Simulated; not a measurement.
# Cu started in the widest void in zincblende AlP, 65 atoms, charge +1

Aim: the barrier for an atom's jump, from a relaxed start and a climbing-image band; single points by other levels frame it (PBEsol and HSE06).

All numbers are computed with an electronic-structure code (PAW, plane waves).

### Step 1. The starting cell

65 atoms (32 Al, 32 P, 1 Cu); a = 10.940 Å, b = 10.940 Å, c = 10.940 Å, α = 90.00°, β = 90.00°, γ = 90.00°. All atoms were shaken off their sites by about 0.02 Å along each axis. Defect site 1: (0.375, 0.375, 0.375).

Plan of the steps: (2) PBEsol relaxation at the single k point (¼, ¼, ¼), on 1 × NVIDIA GB200 with 8 threads of Arm Neoverse-V2; (3) HSE06 single point at the single k point (¼, ¼, ¼), on 1 × NVIDIA GB200 with 8 threads of Arm Neoverse-V2; (4) PBEsol band at the single k point (¼, ¼, ¼), on 1 × NVIDIA GB200 with 8 threads of Arm Neoverse-V2.

### Step 2. Relaxation of the positions (PBEsol)

Input file in.yaml:

```yaml
crystal:
  lattice:
    - [10.940000, 0.000000, 0.000000]
    - [0.000000, 10.940000, 0.000000]
    - [0.000000, 0.000000, 10.940000]
  atoms:
    - { symbol: Al, position: [0.998778, 0.000527, 0.002878] }
    - { symbol: Al, position: [0.999970, 0.001912, 0.501760] }
    - { symbol: Al, position: [0.002038, 0.500905, 0.996709] }
    - { symbol: Al, position: [0.999589, 0.499781, 0.500184] }
    - { symbol: Al, position: [0.500086, 0.001354, 0.002080] }
    - { symbol: Al, position: [0.501734, 0.999988, 0.499775] }
    - { symbol: Al, position: [0.499943, 0.497760, 0.002834] }
    - { symbol: Al, position: [0.499645, 0.502049, 0.501005] }
    - { symbol: Al, position: [0.251846, 0.248467, 0.998440] }
    - { symbol: Al, position: [0.250466, 0.247438, 0.500675] }
    - { symbol: Al, position: [0.247486, 0.748298, 0.997464] }
    - { symbol: Al, position: [0.252466, 0.752052, 0.497893] }
    - { symbol: Al, position: [0.748356, 0.252673, 0.000768] }
    - { symbol: Al, position: [0.748937, 0.251473, 0.499137] }
    - { symbol: Al, position: [0.751373, 0.749510, 0.001138] }
    - { symbol: Al, position: [0.749583, 0.751301, 0.498598] }
    - { symbol: Al, position: [0.249028, 0.002227, 0.249152] }
    - { symbol: Al, position: [0.249973, 0.998435, 0.751282] }
    - { symbol: Al, position: [0.254131, 0.499520, 0.250725] }
    - { symbol: Al, position: [0.250093, 0.498511, 0.750959] }
    - { symbol: Al, position: [0.749073, 0.002620, 0.250888] }
    - { symbol: Al, position: [0.747977, 0.003281, 0.749175] }
    - { symbol: Al, position: [0.752139, 0.499763, 0.246852] }
    - { symbol: Al, position: [0.748230, 0.500395, 0.750955] }
    - { symbol: Al, position: [0.997886, 0.249640, 0.252501] }
    - { symbol: Al, position: [0.997225, 0.249583, 0.747725] }
    - { symbol: Al, position: [0.003509, 0.748455, 0.250511] }
    - { symbol: Al, position: [0.002376, 0.751620, 0.748914] }
    - { symbol: Al, position: [0.500506, 0.253716, 0.250778] }
    - { symbol: Al, position: [0.502432, 0.249533, 0.748596] }
    - { symbol: Al, position: [0.498529, 0.751237, 0.249405] }
    - { symbol: Al, position: [0.500289, 0.748935, 0.748700] }
    - { symbol: P, position: [0.130369, 0.125527, 0.125923] }
    - { symbol: P, position: [0.125304, 0.121895, 0.624230] }
    - { symbol: P, position: [0.126326, 0.624336, 0.121201] }
    - { symbol: P, position: [0.122493, 0.627243, 0.627877] }
    - { symbol: P, position: [0.625695, 0.125636, 0.124411] }
    - { symbol: P, position: [0.622892, 0.124512, 0.625465] }
    - { symbol: P, position: [0.622466, 0.623113, 0.126638] }
    - { symbol: P, position: [0.623925, 0.623927, 0.626592] }
    - { symbol: P, position: [0.371305, 0.377456, 0.124478] }
    - { symbol: P, position: [0.374526, 0.377440, 0.622913] }
    - { symbol: P, position: [0.377788, 0.873569, 0.129154] }
    - { symbol: P, position: [0.379219, 0.872312, 0.625714] }
    - { symbol: P, position: [0.876391, 0.376107, 0.123860] }
    - { symbol: P, position: [0.877103, 0.375464, 0.621743] }
    - { symbol: P, position: [0.874845, 0.876168, 0.127246] }
    - { symbol: P, position: [0.874392, 0.875282, 0.626059] }
    - { symbol: P, position: [0.374260, 0.124279, 0.378054] }
    - { symbol: P, position: [0.375785, 0.123071, 0.873261] }
    - { symbol: P, position: [0.373643, 0.627520, 0.377179] }
    - { symbol: P, position: [0.378179, 0.624374, 0.876369] }
    - { symbol: P, position: [0.873648, 0.118301, 0.372300] }
    - { symbol: P, position: [0.874385, 0.124794, 0.875553] }
    - { symbol: P, position: [0.877279, 0.625438, 0.373749] }
    - { symbol: P, position: [0.877331, 0.627689, 0.871842] }
    - { symbol: P, position: [0.124693, 0.375214, 0.373974] }
    - { symbol: P, position: [0.127286, 0.372991, 0.873929] }
    - { symbol: P, position: [0.122202, 0.875561, 0.376195] }
    - { symbol: P, position: [0.125159, 0.874773, 0.877609] }
    - { symbol: P, position: [0.624838, 0.375962, 0.376110] }
    - { symbol: P, position: [0.623623, 0.369853, 0.875383] }
    - { symbol: P, position: [0.628075, 0.874968, 0.374179] }
    - { symbol: P, position: [0.623445, 0.876822, 0.874384] }
    - { symbol: Cu, position: [0.376159, 0.374330, 0.373545] }
  symmetry: { detect: false }
kpoints:
  mp_grid: { grid: [1, 1, 1], shift: [0.25, 0.25, 0.25] }
hamiltonian:
  xc: pbesol
total_charge: 1
scf:
  occupations: { method: fermi_dirac, width: 0.01 }
relax:
  f_tol: 0.03
  max_steps: 80
  escape_saddle: false
  adjacent_minimum: "off"
output:
  forces: true
  eigenvalues: true
  populations: true
  charged_corrections: { epsilon: 9.8 }
```

Started as:

```console
dft run in.yaml --threads 8 --pin off --max-ram 118750MiB --runs-dir r --events-out ev --progress --plain --backend cuda --devices 0, --max-vram 170GiB
```

From the report of the run (the log itself wasn't saved):

| item | value |
| --- | --- |
| plane waves | 25677 |
| k points | 1 |
| bands | 202 |
| electrons | 274 |
| SCF iterations of the last step | 6 |
| free energy (eV) | -47096.8929 |
| E at zero smearing (eV) | -47096.8929 |
| Fermi energy (eV) | 5.829 |
| largest force (eV/Å) | 0.038 on atom 65 |
| monopole term (eV) | 0.191 |

Run time: 2.9 s. Hardware: 1 × NVIDIA GB200 with 8 threads of Arm Neoverse-V2, shared host; peak host memory 1.8 GiB.

Recorded steps of the relaxation:

| accepted step | energy change (eV) | largest force component (eV/Å) | SCF cycles |
| --- | --- | --- | --- |
| 1 | 0.000 | 1.560 | 9 |
| 2 | -0.817 | 0.618 | 6 |
| 3 | -0.941 | 0.037 | 6 |
| 4 | -0.942 | 0.024 | 6 |

Largest shifts, less the median shift:

| atom | shift (Å) | dx | dy | dz |
| --- | --- | --- | --- | --- |
| Al19 | 0.170 | -0.124 | 0.081 | -0.083 |
| Al29 | 0.168 | 0.073 | -0.121 | -0.092 |
| Al8 | 0.120 | 0.078 | 0.061 | 0.068 |
| Al10 | 0.112 | -0.082 | -0.042 | 0.064 |
| P40 | 0.096 | 0.062 | 0.066 | 0.033 |
| P53 | 0.090 | 0.008 | 0.085 | 0.027 |
| P37 | 0.081 | 0.035 | -0.057 | -0.047 |
| P35 | 0.080 | -0.063 | 0.048 | -0.007 |

Distances from the placed atom Cu65:

| atom | before (Å) | after (Å) | own shift (Å) |
| --- | --- | --- | --- |
| Al29 | 2.323 | 2.489 | 0.170 |
| Al19 | 2.337 | 2.504 | 0.164 |
| Al10 | 2.398 | 2.506 | 0.110 |
| Al8 | 2.392 | 2.511 | 0.125 |
| P61 | 2.721 | 2.686 | 0.032 |
| P41 | 2.726 | 2.689 | 0.066 |
| P49 | 2.736 | 2.693 | 0.056 |
| P51 | 2.770 | 2.714 | 0.063 |

Spacing of the frontier levels at the single k point (¼, ¼, ¼): 1.67 eV (4.988 to 6.663 eV).

### Step 3. Single point with HSE06

Input file in.yaml:

```yaml
crystal:
  lattice:
    - [10.940000, 0.000000, 0.000000]
    - [0.000000, 10.940000, 0.000000]
    - [0.000000, 0.000000, 10.940000]
  atoms:
    - { symbol: Al, position: [0.000001, 0.999818, 0.999726] }
    - { symbol: Al, position: [0.998610, 0.998603, 0.498615] }
    - { symbol: Al, position: [0.998557, 0.498678, 0.998492] }
    - { symbol: Al, position: [0.001085, 0.500446, 0.500394] }
    - { symbol: Al, position: [0.498766, 0.998359, 0.998253] }
    - { symbol: Al, position: [0.500587, 0.001111, 0.500415] }
    - { symbol: Al, position: [0.500570, 0.500445, 0.001059] }
    - { symbol: Al, position: [0.507310, 0.507523, 0.507474] }
    - { symbol: Al, position: [0.249555, 0.249471, 0.000710] }
    - { symbol: Al, position: [0.243481, 0.243493, 0.506762] }
    - { symbol: Al, position: [0.250935, 0.751242, 0.998638] }
    - { symbol: Al, position: [0.249789, 0.749395, 0.500488] }
    - { symbol: Al, position: [0.751612, 0.250793, 0.998438] }
    - { symbol: Al, position: [0.749329, 0.249785, 0.500496] }
    - { symbol: Al, position: [0.750198, 0.750037, 0.000057] }
    - { symbol: Al, position: [0.751824, 0.751701, 0.499050] }
    - { symbol: Al, position: [0.249559, 0.000720, 0.249450] }
    - { symbol: Al, position: [0.250908, 0.998672, 0.751141] }
    - { symbol: Al, position: [0.243318, 0.506819, 0.243348] }
    - { symbol: Al, position: [0.249803, 0.500503, 0.749395] }
    - { symbol: Al, position: [0.751567, 0.998439, 0.250727] }
    - { symbol: Al, position: [0.750221, 0.000103, 0.750039] }
    - { symbol: Al, position: [0.749305, 0.500530, 0.249782] }
    - { symbol: Al, position: [0.751784, 0.498989, 0.751649] }
    - { symbol: Al, position: [0.000654, 0.249508, 0.249439] }
    - { symbol: Al, position: [0.998916, 0.250796, 0.751067] }
    - { symbol: Al, position: [0.998853, 0.751138, 0.250700] }
    - { symbol: Al, position: [0.000173, 0.750088, 0.750058] }
    - { symbol: Al, position: [0.507658, 0.242573, 0.242586] }
    - { symbol: Al, position: [0.500561, 0.249792, 0.749394] }
    - { symbol: Al, position: [0.500588, 0.749417, 0.249760] }
    - { symbol: Al, position: [0.499198, 0.751609, 0.751566] }
    - { symbol: P, position: [0.124803, 0.124806, 0.124782] }
    - { symbol: P, position: [0.121117, 0.120899, 0.628558] }
    - { symbol: P, position: [0.121052, 0.628664, 0.120763] }
    - { symbol: P, position: [0.125186, 0.625338, 0.625331] }
    - { symbol: P, position: [0.629375, 0.120365, 0.120306] }
    - { symbol: P, position: [0.625421, 0.125147, 0.625398] }
    - { symbol: P, position: [0.625417, 0.625409, 0.125111] }
    - { symbol: P, position: [0.630100, 0.629859, 0.629842] }
    - { symbol: P, position: [0.375256, 0.374811, 0.128129] }
    - { symbol: P, position: [0.375527, 0.375470, 0.622342] }
    - { symbol: P, position: [0.375120, 0.875009, 0.125938] }
    - { symbol: P, position: [0.375327, 0.875266, 0.624226] }
    - { symbol: P, position: [0.874950, 0.375077, 0.125985] }
    - { symbol: P, position: [0.875341, 0.375183, 0.624230] }
    - { symbol: P, position: [0.875366, 0.874945, 0.124791] }
    - { symbol: P, position: [0.875414, 0.875317, 0.625494] }
    - { symbol: P, position: [0.375271, 0.128121, 0.374764] }
    - { symbol: P, position: [0.375079, 0.125979, 0.874926] }
    - { symbol: P, position: [0.375478, 0.622356, 0.375367] }
    - { symbol: P, position: [0.375335, 0.624282, 0.875221] }
    - { symbol: P, position: [0.874936, 0.126017, 0.374992] }
    - { symbol: P, position: [0.875387, 0.124905, 0.874888] }
    - { symbol: P, position: [0.875340, 0.624299, 0.375156] }
    - { symbol: P, position: [0.875363, 0.625520, 0.875212] }
    - { symbol: P, position: [0.128013, 0.374961, 0.374924] }
    - { symbol: P, position: [0.126052, 0.375023, 0.874962] }
    - { symbol: P, position: [0.126037, 0.874973, 0.374973] }
    - { symbol: P, position: [0.125079, 0.875079, 0.875017] }
    - { symbol: P, position: [0.622124, 0.375305, 0.375254] }
    - { symbol: P, position: [0.624402, 0.375203, 0.875276] }
    - { symbol: P, position: [0.624423, 0.875297, 0.375188] }
    - { symbol: P, position: [0.625704, 0.875166, 0.875131] }
    - { symbol: Cu, position: [0.376650, 0.374239, 0.373929] }
  symmetry: { detect: false }
kpoints:
  mp_grid: { grid: [1, 1, 1], shift: [0.25, 0.25, 0.25] }
hamiltonian:
  xc: hse06
total_charge: 1
scf:
  occupations: { method: fermi_dirac, width: 0.01 }
output:
  forces: true
  eigenvalues: true
  populations: true
  charged_corrections: { epsilon: 9.8 }
  eigenstates: { kpoints: [[0.25, 0.25, 0.25]], e_range: [-6.0, 6.0], localisation: true }
```

Started as:

```console
dft run in.yaml --threads 8 --pin off --max-ram 118750MiB --runs-dir r --events-out ev --progress --plain --backend cuda --devices 0, --max-vram 170GiB
```

From the report of the run (the log itself wasn't saved):

| item | value |
| --- | --- |
| plane waves | 25677 |
| k points | 1 |
| bands | 202 |
| electrons | 274 |
| SCF iterations | 21 |
| outer exchange loops | 2 |
| free energy (eV) | -48083.1186 |
| E at zero smearing (eV) | -48083.1186 |
| Fermi energy (eV) | 5.834 |
| largest force (eV/Å) | 0.109 on atom 41 |
| monopole term (eV) | 0.191 |

Wall time 11 s (1 × NVIDIA GB200 with 8 threads of Arm Neoverse-V2, shared host); peak host memory 3.4 GiB.

Spacing of the frontier levels at the single k point (¼, ¼, ¼): 2.59 eV (4.533 to 7.128 eV).

The states next to the gap (eigenstates.tsv), from the top filled level:

| level (eV) | spin | filling | atoms sharing it | main element | its share | largest atom |
| --- | --- | --- | --- | --- | --- | --- |
| -0.32 | both | 2.00 | 45.0 | P | 0.73 | – |
| -0.23 | both | 2.00 | 36.6 | P | 0.68 | – |
| -0.23 | both | 2.00 | 36.6 | P | 0.68 | – |
| 0.00 | both | 2.00 | 50.8 | P | 0.74 | – |
| 0.00 | both | 2.00 | 50.9 | P | 0.74 | – |
| 2.59 | both | 0.00 | 33.5 | Al | 0.49 | Cu65 (0.13) |
| 2.94 | both | 0.00 | 60.4 | Al | 0.60 | – |
| 2.95 | both | 0.00 | 60.4 | Al | 0.60 | – |

On these atoms HSE06 leaves forces up to 0.11 eV/Å (on P41), as they were relaxed at another level of theory (and may have been on other k points).

### Step 4. Elastic band between the two sites

in.yaml, as its differences from that of step 3:

```diff
@@ -75,3 +75,3 @@
 hamiltonian:
-  xc: hse06
+  xc: pbesol
 total_charge: 1
@@ -79,7 +79,72 @@
   occupations: { method: fermi_dirac, width: 0.01 }
-output:
-  forces: true
-  eigenvalues: true
-  populations: true
-  charged_corrections: { epsilon: 9.8 }
-  eigenstates: { kpoints: [[0.25, 0.25, 0.25]], e_range: [-6.0, 6.0], localisation: true }
+neb:
+  images: 5
+  f_tol: 0.06
+  max_iterations: 90
+  relax_end_points: true
+  final_atoms:
+    - { symbol: Al, position: [0.000001, 0.999818, 0.999726] }
+    - { symbol: Al, position: [0.998610, 0.998603, 0.498615] }
+    - { symbol: Al, position: [0.998557, 0.498678, 0.998492] }
+    - { symbol: Al, position: [0.001085, 0.500446, 0.500394] }
+    - { symbol: Al, position: [0.498766, 0.998359, 0.998253] }
+    - { symbol: Al, position: [0.500587, 0.001111, 0.500415] }
+    - { symbol: Al, position: [0.500570, 0.500445, 0.001059] }
+    - { symbol: Al, position: [0.507310, 0.507523, 0.507474] }
+    - { symbol: Al, position: [0.249555, 0.249471, 0.000710] }
+    - { symbol: Al, position: [0.243481, 0.243493, 0.506762] }
+    - { symbol: Al, position: [0.250935, 0.751242, 0.998638] }
+    - { symbol: Al, position: [0.249789, 0.749395, 0.500488] }
+    - { symbol: Al, position: [0.751612, 0.250793, 0.998438] }
+    - { symbol: Al, position: [0.749329, 0.249785, 0.500496] }
+    - { symbol: Al, position: [0.750198, 0.750037, 0.000057] }
+    - { symbol: Al, position: [0.751824, 0.751701, 0.499050] }
+    - { symbol: Al, position: [0.249559, 0.000720, 0.249450] }
+    - { symbol: Al, position: [0.250908, 0.998672, 0.751141] }
+    - { symbol: Al, position: [0.243318, 0.506819, 0.243348] }
+    - { symbol: Al, position: [0.249803, 0.500503, 0.749395] }
+    - { symbol: Al, position: [0.751567, 0.998439, 0.250727] }
+    - { symbol: Al, position: [0.750221, 0.000103, 0.750039] }
+    - { symbol: Al, position: [0.749305, 0.500530, 0.249782] }
+    - { symbol: Al, position: [0.751784, 0.498989, 0.751649] }
+    - { symbol: Al, position: [0.000654, 0.249508, 0.249439] }
+    - { symbol: Al, position: [0.998916, 0.250796, 0.751067] }
+    - { symbol: Al, position: [0.998853, 0.751138, 0.250700] }
+    - { symbol: Al, position: [0.000173, 0.750088, 0.750058] }
+    - { symbol: Al, position: [0.507658, 0.242573, 0.242586] }
+    - { symbol: Al, position: [0.500561, 0.249792, 0.749394] }
+    - { symbol: Al, position: [0.500588, 0.749417, 0.249760] }
+    - { symbol: Al, position: [0.499198, 0.751609, 0.751566] }
+    - { symbol: P, position: [0.124803, 0.124806, 0.124782] }
+    - { symbol: P, position: [0.121117, 0.120899, 0.628558] }
+    - { symbol: P, position: [0.121052, 0.628664, 0.120763] }
+    - { symbol: P, position: [0.125186, 0.625338, 0.625331] }
+    - { symbol: P, position: [0.629375, 0.120365, 0.120306] }
+    - { symbol: P, position: [0.625421, 0.125147, 0.625398] }
+    - { symbol: P, position: [0.625417, 0.625409, 0.125111] }
+    - { symbol: P, position: [0.630100, 0.629859, 0.629842] }
+    - { symbol: P, position: [0.375256, 0.374811, 0.128129] }
+    - { symbol: P, position: [0.375527, 0.375470, 0.622342] }
+    - { symbol: P, position: [0.375120, 0.875009, 0.125938] }
+    - { symbol: P, position: [0.375327, 0.875266, 0.624226] }
+    - { symbol: P, position: [0.874950, 0.375077, 0.125985] }
+    - { symbol: P, position: [0.875341, 0.375183, 0.624230] }
+    - { symbol: P, position: [0.875366, 0.874945, 0.124791] }
+    - { symbol: P, position: [0.875414, 0.875317, 0.625494] }
+    - { symbol: P, position: [0.375271, 0.128121, 0.374764] }
+    - { symbol: P, position: [0.375079, 0.125979, 0.874926] }
+    - { symbol: P, position: [0.375478, 0.622356, 0.375367] }
+    - { symbol: P, position: [0.375335, 0.624282, 0.875221] }
+    - { symbol: P, position: [0.874936, 0.126017, 0.374992] }
+    - { symbol: P, position: [0.875387, 0.124905, 0.874888] }
+    - { symbol: P, position: [0.875340, 0.624299, 0.375156] }
+    - { symbol: P, position: [0.875363, 0.625520, 0.875212] }
+    - { symbol: P, position: [0.128013, 0.374961, 0.374924] }
+    - { symbol: P, position: [0.126052, 0.375023, 0.874962] }
+    - { symbol: P, position: [0.126037, 0.874973, 0.374973] }
+    - { symbol: P, position: [0.125079, 0.875079, 0.875017] }
+    - { symbol: P, position: [0.622124, 0.375305, 0.375254] }
+    - { symbol: P, position: [0.624402, 0.375203, 0.875276] }
+    - { symbol: P, position: [0.624423, 0.875297, 0.375188] }
+    - { symbol: P, position: [0.625704, 0.875166, 0.875131] }
+    - { symbol: Cu, position: [0.501650, 0.499239, 0.248929] }
```

Started as:

```console
dft run in.yaml --threads 8 --pin off --max-ram 118750MiB --runs-dir r --events-out ev --progress --plain --backend cuda --devices 0, --max-vram 170GiB
```

Output:

```text
3     0.00146200    -0.00203197
  atom  36  P      0.00278205     0.00175210    -0.00322187
  atom  37  P      0.00205924     0.00073325    -0.00159334
  atom  38  P      0.00243209     0.00191206    -0.00314810
  atom  39  P      0.00217125     0.00251261    -0.00216784
  atom  40  P      0.00149364     0.00074037    -0.00255061
  atom  41  P      0.00252996     0.00266121    -0.00519766
  atom  42  P      0.00338036     0.00253561    -0.00434853
  atom  43  P      0.00109301     0.00176679    -0.00246334
  atom  44  P      0.00244267     0.00112036    -0.00341826
  atom  45  P      0.00229586     0.00036157    -0.00250657
  atom  46  P      0.00236376     0.00166705    -0.00345935
  atom  47  P      0.00256273     0.00134541    -0.00265637
  atom  48  P      0.00322564     0.00241852    -0.00332872
  atom  49  P      0.00328750     0.00261183    -0.00302812
  atom  50  P      0.00211988     0.00136010    -0.00258168
  atom  51  P      0.00017038     0.00342394    -0.00463016
  atom  52  P      0.00072363     0.00214305    -0.00291586
  atom  53  P      0.00336097     0.00196307    -0.00313611
  atom  54  P      0.00309406     0.00206537    -0.00368347
  atom  55  P      0.00165771     0.00151235    -0.00183370
  atom  56  P      0.00273046     0.00197912    -0.00269743
  atom  57  P      0.00295986     0.00242005    -0.00292253
  atom  58  P      0.00230118     0.00161058    -0.00299577
  atom  59  P      0.00257133     0.00241195    -0.00330667
  atom  60  P      0.00288606     0.00238277    -0.00387622
  atom  61  P      0.00350852     0.00057134    -0.00367834
  atom  62  P      0.00282325     0.00043903    -0.00340148
  atom  63  P      0.00214509     0.00156072    -0.00203522
  atom  64  P      0.00251735     0.00200779    -0.00293443
  atom  65  Cu    -0.00088179    -0.00206161     0.00039319
  max |Σ_I F_I| component: 3.14e-6 eV/Å
End of that report.
Error: Image 6 of the NEB, an end point, was to be relaxed (`neb.relax_end_points`), and it is not shown to lie in another minimum than the other end point. Relax both end points, each by itself: where they come to one geometry there is no path between them; else run the band between what they come to
```

It took 16 s on 1 × NVIDIA GB200 with 8 threads of Arm Neoverse-V2, shared host.


### Step 5. Summary of results

| level | time | top filled to lowest empty (eV) |
| --- | --- | --- |
| PBEsol, relaxation | 2.9 s (GPU) | 1.67 |
| HSE06 | 11 s (GPU) | 2.59 |

```
     quantity                             value
   relaxation  4 recorded steps, 0.94 eV gained
largest shift    0.17 Å (Al19 and others alike)
```

Relaxation gains 0.94 eV, with shifts up to 0.17 Å (Al19 and others alike). At the same k points, PBEsol gives a spacing 0.92 eV smaller than the 2.59 eV of HSE06. In a defect cell this spacing can involve defect levels, so it need not be the gap.
